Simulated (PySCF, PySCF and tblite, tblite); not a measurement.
# C6H11O2S+: a path driven as rotation about a bond, and NMR exchange

How fast is rotation about a bond in C6H11O2S+ (`C[CH+]/C(C)=C/S(C)(=O)=O`), and when do the exchanging lines merge?

Computed with tblite 0.8.0 (tight binding) and PySCF 2.14.0 (DFT, with response routines of our own); each step states its level. Atoms count from 0 throughout.

## Step 1: The starting structure

20 atoms, charge 1, multiplicity 1; geometry from: force field or distance geometry start.

Bonds of the start (Å): C0–C1 1.48, C0–H10 1.10, C0–H11 1.09, C0–H9 1.11, C1–C2 1.47, C1–H12 1.10, C2–C3 1.51, C2–C4 1.34, C3–H13 1.10, C3–H14 1.09, C3–H15 1.08, C4–H16 1.08, C4–S5 1.73, C6–H17 1.09, C6–H18 1.10, C6–H19 1.09, S5–C6 1.77, S5–O7 1.44, S5–O8 1.46.

## Step 2: GFN2-xTB relaxation, start minimum

The job: settings as JSON, then the geometry in Å.

```
{"job": {"xc": "GFN2-xTB", "basis": "xTB", "kind": "relax"}, "charge": 1, "multiplicity": 1}
C     -3.059300    -0.160300    -0.230500
C     -1.884100     0.558100     0.314400
C     -0.498600     0.269200    -0.082200
C     -0.327900    -0.852100    -1.073600
C      0.463000     1.044600     0.444200
S      2.148400     0.902400     0.073400
C      2.626500    -0.564600     0.948600
O      2.362000     0.674900    -1.336600
O      2.839800     2.003600     0.730000
H     -3.987800     0.266600     0.198400
H     -3.126900    -0.049300    -1.318200
H     -3.050200    -1.223300     0.030100
H     -2.075100     1.354400     1.046100
H     -0.779300    -1.778400    -0.680900
H      0.710000    -1.099800    -1.271500
H     -0.799900    -0.612800    -2.011200
H      0.234200     1.851900     1.130300
H      3.700900    -0.709200     0.824000
H      2.395600    -0.435900     2.018100
H      2.103800    -1.429500     0.552400
```

Command:

```
$ OMP_NUM_THREADS=1 python ens_run.py task.json out
```

This one command runs the whole study; its stages follow in the order run.

What it wrote:

```text
step      E/eV     max force
  0    -796.39406    3.517
  1    -796.63269    1.589
  2    -796.69428    0.907
  3    -796.72691    0.489
  4    -796.73992    0.338
  5    -796.75443    0.324
  6    -796.76284    0.224
  7    -796.76790    0.131
  8    -796.77094    0.139
  9    -796.77462    0.161
 10    -796.77826    0.152
 11    -796.78114    0.121
 12    -796.78318    0.096
 13    -796.78538    0.146
 14    -796.78842    0.191
 15    -796.79180    0.170
 16    -796.79457    0.131
 17    -796.79675    0.100
 18    -796.79870    0.106
 19    -796.80062    0.108
 20    -796.80250    0.105
 21    -796.80436    0.125
 22    -796.80655    0.135
 23    -796.80922    0.140
 24    -796.81174    0.136
 25    -796.81352    0.108
 26    -796.81480    0.107
 27    -796.81621    0.100
 28    -796.81816    0.149
 29    -796.82057    0.148
 30    -796.82294    0.134
 31    -796.82510    0.109
 32    -796.82732    0.116
 33    -796.82974    0.201
 34    -796.83213    0.146
 35    -796.83421    0.109
 36    -796.83558    0.089
 37    -796.83649    0.061
 38    -796.83731    0.078
 39    -796.83808    0.083
 40    -796.83884    0.079
 41    -796.83962    0.073
 42    -796.84036    0.054
 43    -796.84100    0.050
 44    -796.84149    0.066
 45    -796.84191    0.056
 46    -796.84232    0.049
 47    -796.84279    0.049
 48    -796.84328    0.051
 49    -796.84375    0.056
 50    -796.84419    0.048
 51    -796.84468    0.061
 52    -796.84515    0.051
 53    -796.84548    0.043
 54    -796.84567    0.029
 55    -796.84580    0.026
 56    -796.84596    0.031
 57    -796.84615    0.030
 58    -796.84630    0.028
 59    -796.84641    0.021
 60    -796.84650    0.023
 61    -796.84661    0.025
 62    -796.84673    0.033
 63    -796.84683    0.035
 64    -796.84692    0.028
 65    -796.84701    0.026
 66    -796.84712    0.029
 67    -796.84723    0.024
 68    -796.84732    0.023
 69    -796.84739    0.023
 70    -796.84746    0.021
 71    -796.84756    0.027
 72    -796.84768    0.036
 73    -796.84784    0.034
 74    -796.84808    0.047
 75    -796.84842    0.046
 76    -796.84883    0.055
 77    -796.84924    0.081
 78    -796.84979    0.100
 79    -796.85041    0.088
 80    -796.85132    0.056
 81    -796.85192    0.113
 82    -796.85271    0.064
 83    -796.85352    0.093
 84    -796.85465    0.075
 85    -796.85557    0.085
 86    -796.85666    0.089
 87    -796.85660    0.138
 88    -796.85771    0.053
 89    -796.85821    0.050
 90    -796.86079    0.084
 91    -796.86187    0.076
 92    -796.86321    0.093
 93    -796.86266    0.202
 94    -796.86429    0.076
 95    -796.86479    0.083
 96    -796.86585    0.067
 97    -796.86706    0.125
 98    -796.86775    0.054
 99    -796.86854    0.057
100    -796.87051    0.081
101    -796.87156    0.089
102    -796.87312    0.105
103    -796.87490    0.129
104    -796.87663    0.169
105    -796.87715    0.251
106    -796.88132    0.102
107    -796.88402    0.134
108    -796.88762    0.144
109    -796.89071    0.181
110    -796.89463    0.230
111    -796.89886    0.174
112    -796.90315    0.119
113    -796.90844    0.150
114    -796.91391    0.200
115    -796.91577    0.439
116    -796.92363    0.171
117    -796.92883    0.145
118    -796.93822    0.271
119    -796.94326    0.171
120    -796.95096    0.172
121    -796.95935    0.209
122    -796.96315    0.316
123    -796.96827    0.283
124    -796.97268    0.135
125    -796.97725    0.170
126    -796.98295    0.170
127    -796.98815    0.276
128    -796.99119    0.177
129    -796.99346    0.092
130    -796.99605    0.115
131    -796.99865    0.143
132    -797.00193    0.145
133    -797.00383    0.101
134    -797.00547    0.089
135    -797.00684    0.096
136    -797.00771    0.133
137    -797.00943    0.085
138    -797.01068    0.078
139    -797.01172    0.078
140    -797.01233    0.060
141    -797.01328    0.061
142    -797.01428    0.057
143    -797.01492    0.049
144    -797.01546    0.047
145    -797.01597    0.044
146    -797.01637    0.054
147    -797.01675    0.035
148    -797.01728    0.033
149    -797.01769    0.037
150    -797.01812    0.045
151    -797.01852    0.045
152    -797.01906    0.043
153    -797.01979    0.041
154    -797.02051    0.051
155    -797.02107    0.052
156    -797.02145    0.049
157    -797.02189    0.053
158    -797.02246    0.047
159    -797.02352    0.050
160    -797.02392    0.051
161    -797.02436    0.056
162    -797.02467    0.046
163    -797.02500    0.036
164    -797.02528    0.035
165    -797.02555    0.033
166    -797.02580    0.036
167    -797.02604    0.031
168    -797.02629    0.038
169    -797.02654    0.050
170    -797.02679    0.043
171    -797.02702    0.036
172    -797.02726    0.036
173    -797.02753    0.039
174    -797.02782    0.046
175    -797.02814    0.037
176    -797.02847    0.039
177    -797.02880    0.039
178    -797.02916    0.042
179    -797.02951    0.041
180    -797.02983    0.037
181    -797.03015    0.040
182    -797.03057    0.044
183    -797.03102    0.043
184    -797.03138    0.051
185    -797.03158    0.023
186    -797.03169    0.019
187    -797.03178    0.020
188    -797.03186    0.016
189    -797.03192    0.020
190    -797.03197    0.017
191    -797.03202    0.014
192    -797.03208    0.013
193    -797.03212    0.012
194    -797.03215    0.015
195    -797.03217    0.013
196    -797.03221    0.012
197    -797.03225    0.013
198    -797.03229    0.014
199    -797.03234    0.016
200    -797.03239    0.016
201    -797.03243    0.014
202    -797.03248    0.021
203    -797.03251    0.016
204    -797.03253    0.009
205    -797.03255    0.007
206    -797.03256    0.008
207    -797.03258    0.011
208    -797.03259    0.010
209    -797.03262    0.010
210    -797.03264    0.010
211    -797.03267    0.010
212    -797.03269    0.012
213    -797.03272    0.014
214    -797.03276    0.018
215    -797.03280    0.019
216    -797.03286    0.021
217    -797.03294    0.022
218    -797.03303    0.020
219    -797.03312    0.033
220    -797.03321    0.025
221    -797.03334    0.024
222    -797.03351    0.023
223    -797.03359    0.019
224    -797.03363    0.016
225    -797.03366    0.010
226    -797.03369    0.018
227    -797.03371    0.017
228    -797.03373    0.008
229    -797.03373    0.007
230    -797.03374    0.009
231    -797.03375    0.009
232    -797.03376    0.007
233    -797.03376    0.005
234    -797.03377    0.004
235    -797.03377    0.003
236    -797.03377    0.004
237    -797.03377    0.002
```

The energy fell by 0.640 eV, and the atoms moved 1.04 Å (root mean square).

## Step 3: Relaxed scan, rotation

The job: settings as JSON, then the geometry in Å.

```
{"job": {"xc": "GFN2-xTB", "basis": "xTB", "coordinate": [["t", [3, 2, 1, 0], 0.25], ["t", [3, 2, 1, 12], 0.25], ["t", [4, 2, 1, 0], 0.25], ["t", [4, 2, 1, 12], 0.25]], "kind": "drive"}, "charge": 1, "multiplicity": 1}
C     -3.199103     0.166491    -0.307298
C     -1.913717     0.371619     0.321577
C     -0.678528    -0.042906    -0.184409
C     -0.581692    -0.710500    -1.516004
C      0.425083     0.139354     0.623556
S      2.121025     0.131314     0.050121
C      3.206212    -0.007821     1.467661
O      2.433206    -0.826000    -0.950248
O      1.895580     1.521522    -0.311392
H     -3.906656    -0.268259     0.406293
H     -3.637239     1.150950    -0.518771
H     -3.163288    -0.417481    -1.221147
H     -1.923043     0.883816     1.277844
H     -1.186308    -1.615799    -1.533458
H      0.442625    -0.977500    -1.748985
H     -0.949153    -0.043556    -2.293949
H      0.333741     0.665780     1.563037
H      4.222910     0.123293     1.109816
H      2.960048     0.766516     2.183444
H      3.093146    -1.000156     1.887817
```

What it wrote:

```text
point  coordinate     E/eV
  0    -71.600     -797.00070
  1    -57.000     -796.91505
  2    -42.100     -796.80302
  3    -26.900     -796.70958
  4    -12.000     -796.59766
  5      4.300     -796.56018
  6     19.900     -796.64719
  7     34.800     -796.74645
  8     49.700     -796.86528
  9     64.300     -796.92228
 10     79.000     -796.94048
 11     93.800     -796.93969
```

The highest point is number 5, 10.2 kcal/mol above the first.

## Step 4: Nudged elastic band, leg 1

The job, as its differences from that of step 3:

```diff
@@ -1,2 +1,2 @@
-{"job": {"xc": "GFN2-xTB", "basis": "xTB", "coordinate": [["t", [3, 2, 1, 0], 0.25], ["t", [3, 2, 1, 12], 0.25], ["t", [4, 2, 1, 0], 0.25], ["t", [4, 2, 1, 12], 0.25]], "kind": "drive"}, "charge": 1, "multiplicity": 1}
+{"job": {"xc": "GFN2-xTB", "basis": "xTB", "kind": "neb"}, "charge": 1, "multiplicity": 1}
 C     -3.199103     0.166491    -0.307298
```

What it wrote:

```text
image   E - E0 / eV
  0       0.0000
  1       0.0899
  2       0.2714
  3       0.4817
  4       0.2312
  5       0.1087
  6       0.0797
```

The highest point is number 3, 11.1 kcal/mol above the first.

## Step 5: Saddle search, leg 1

The job: settings as JSON, then the geometry in Å.

```
{"job": {"xc": "GFN2-xTB", "basis": "xTB", "kind": "saddle"}, "charge": 1, "multiplicity": 1}
C     -2.761199    -0.361788     0.537103
C     -1.895505     0.614707    -0.078432
C     -0.638836     0.275423    -0.698587
C     -0.353703     0.081080    -2.131217
C      0.204160     0.249531     0.330859
S      1.989075    -0.146124    -0.007091
C      2.699905    -0.134946     1.647082
O      1.942207    -1.471311    -0.532262
O      2.501408     0.916886    -0.803712
H     -3.028473    -0.115140     1.569133
H     -3.724292    -0.288532     0.008661
H     -2.385722    -1.379533     0.458085
H     -2.173240     1.663443    -0.013596
H     -0.995843    -0.705810    -2.526701
H      0.685861    -0.186227    -2.288842
H     -0.578425     0.995697    -2.679892
H     -0.035042     0.414151     1.367455
H      3.734534    -0.446162     1.540840
H      2.650719     0.872494     2.041130
H      2.162412    -0.847842     2.259986
```

What it wrote:

```text
step      E/eV     max force
  0    -796.55207   0.0451
  1    -796.55449   0.0752
  2    -796.55408   0.1921
  3    -796.55542   0.0415
  4    -796.55598   0.0271
  5    -796.55597   0.0320
  6    -796.55607   0.0116
  7    -796.55466   0.1924
  8    -796.55613   0.0230
  9    -796.55618   0.0153
 10    -796.55619   0.0380
 11    -796.55622   0.0126
 12    -796.55626   0.0268
 13    -796.55630   0.0081
 14    -796.55623   0.0616
 15    -796.55633   0.0090
 16    -796.55636   0.0014
lowest wavenumbers (cm-1): -227.6 21.5 39.4 86.2 115.3 150.6
```

Point group C1; 1 imaginary mode, 228i cm⁻¹, carried by H12, C4, C0, C1. Steps downhill from it reached both ends.

## Step 6: Shieldings, start: PBE0/pcSseg-1

The job: settings as JSON, then the geometry in Å.

```
{"job": {"kind": "nmr", "xc": "PBE0", "basis": "pcSseg-1", "pop": false}, "charge": 1, "multiplicity": 1}
C     -3.199103     0.166491    -0.307298
C     -1.913717     0.371619     0.321577
C     -0.678528    -0.042906    -0.184409
C     -0.581692    -0.710500    -1.516004
C      0.425083     0.139354     0.623556
S      2.121025     0.131314     0.050121
C      3.206212    -0.007821     1.467661
O      2.433206    -0.826000    -0.950248
O      1.895580     1.521522    -0.311392
H     -3.906656    -0.268259     0.406293
H     -3.637239     1.150950    -0.518771
H     -3.163288    -0.417481    -1.221147
H     -1.923043     0.883816     1.277844
H     -1.186308    -1.615799    -1.533458
H      0.442625    -0.977500    -1.748985
H     -0.949153    -0.043556    -2.293949
H      0.333741     0.665780     1.563037
H      4.222910     0.123293     1.109816
H      2.960048     0.766516     2.183444
H      3.093146    -1.000156     1.887817
```

What it wrote:

```text
coarse grid: 17136 points
cycle   1  E = -782.4917832807  dE =  2.210e+00  |g| = 1.187e+00  |ddm| = 4.195e+00
cycle   2  E = -780.8453516322  dE =  1.646e+00  |g| = 2.904e+00  |ddm| = 3.390e+00
cycle   3  E = -782.7122744895  dE = -1.867e+00  |g| = 4.694e-01  |ddm| = 2.682e+00
cycle   4  E = -782.7571604090  dE = -4.489e-02  |g| = 2.538e-01  |ddm| = 5.974e-01
cycle   5  E = -782.7665184163  dE = -9.358e-03  |g| = 1.371e-01  |ddm| = 2.831e-01
cycle   6  E = -782.7705418990  dE = -4.023e-03  |g| = 1.708e-02  |ddm| = 1.211e-01
cycle   7  E = -782.7705986396  dE = -5.674e-05  |g| = 1.000e-02  |ddm| = 2.376e-02
cycle   8  E = -782.7706225258  dE = -2.389e-05  |g| = 2.307e-03  |ddm| = 9.324e-03
cycle   9  E = -782.7706237556  dE = -1.230e-06  |g| = 8.942e-04  |ddm| = 3.006e-03
final grid: 160504 points
cycle  10  E = -782.8473941467  dE = -3.391e-05  |g| = 1.301e-02  |ddm| = 3.959e-02
cycle  11  E = -782.8473031394  dE =  9.101e-05  |g| = 2.418e-02  |ddm| = 2.835e-02
cycle  12  E = -782.8474274571  dE = -1.243e-04  |g| = 5.023e-03  |ddm| = 2.104e-02
cycle  13  E = -782.8474322974  dE = -4.840e-06  |g| = 1.071e-03  |ddm| = 3.863e-03
cycle  14  E = -782.8474324993  dE = -2.020e-07  |g| = 2.753e-04  |ddm| = 1.025e-03
cycle  15  E = -782.8474325154  dE = -1.606e-08  |g| = 9.987e-05  |ddm| = 3.415e-04
cycle  16  E = -782.8474325178  dE = -2.427e-09  |g| = 3.750e-05  |ddm| = 1.211e-04
cycle  17  E = -782.8474325182  dE = -3.361e-10  |g| = 9.826e-06  |ddm| = 3.575e-05
converged SCF energy = -782.8474325182

GIAO shielding tensors (ppm)
atom      isotropic    diamagn.    paramagn.     s11        s22        s33       span
  0 C      150.567     250.331     -99.763    111.148    161.593    178.961     67.813
  1 C      -60.314     259.349    -319.663   -211.836   -109.777    140.671    352.508
  2 C       37.327     265.104    -227.777    -29.524    -17.662    159.167    188.692
  3 C      174.878     248.908     -74.030    158.941    179.720    185.973     27.032
  4 C        2.705     270.464    -267.759    -76.996    -28.071    113.183    190.178
  5 S      191.116    1056.771    -865.656     29.324    193.997    350.025    320.702
  6 C      138.648     255.438    -116.790    104.225    120.362    191.356     87.131
  7 O      113.133     399.859    -286.727      4.306    161.225    173.866    169.560
  8 O       27.129     402.835    -375.706   -125.788     80.149    127.026    252.814
  9 H       28.007      25.416       2.591     24.565     25.488     33.967      9.402
 10 H       28.127      25.496       2.631     24.821     25.249     34.312      9.491
 11 H       27.954      29.707      -1.753     23.526     29.586     30.750      7.223
 12 H       21.966      34.330     -12.365     14.823     22.683     28.390     13.567
 13 H       29.411      30.765      -1.354     24.980     27.600     35.654     10.674
 14 H       27.408      32.221      -4.813     19.583     27.039     35.602     16.019
 15 H       29.489      30.688      -1.199     25.364     27.384     35.718     10.353
 16 H       24.022      37.772     -13.750     19.961     24.147     27.959      7.998
 17 H       27.547      23.435       4.112     24.543     25.327     32.770      8.228
 18 H       28.606      29.379      -0.773     24.700     26.698     34.419      9.719
 19 H       28.050      28.949      -0.899     24.930     26.151     33.069      8.139
```

Wall time 67 s (1 thread of Arm Neoverse N1, shared host); peak memory 0.97 GiB.

This run: HOMO -12.79 eV, LUMO -8.66 eV.

(Continued in part 2 of 3.)
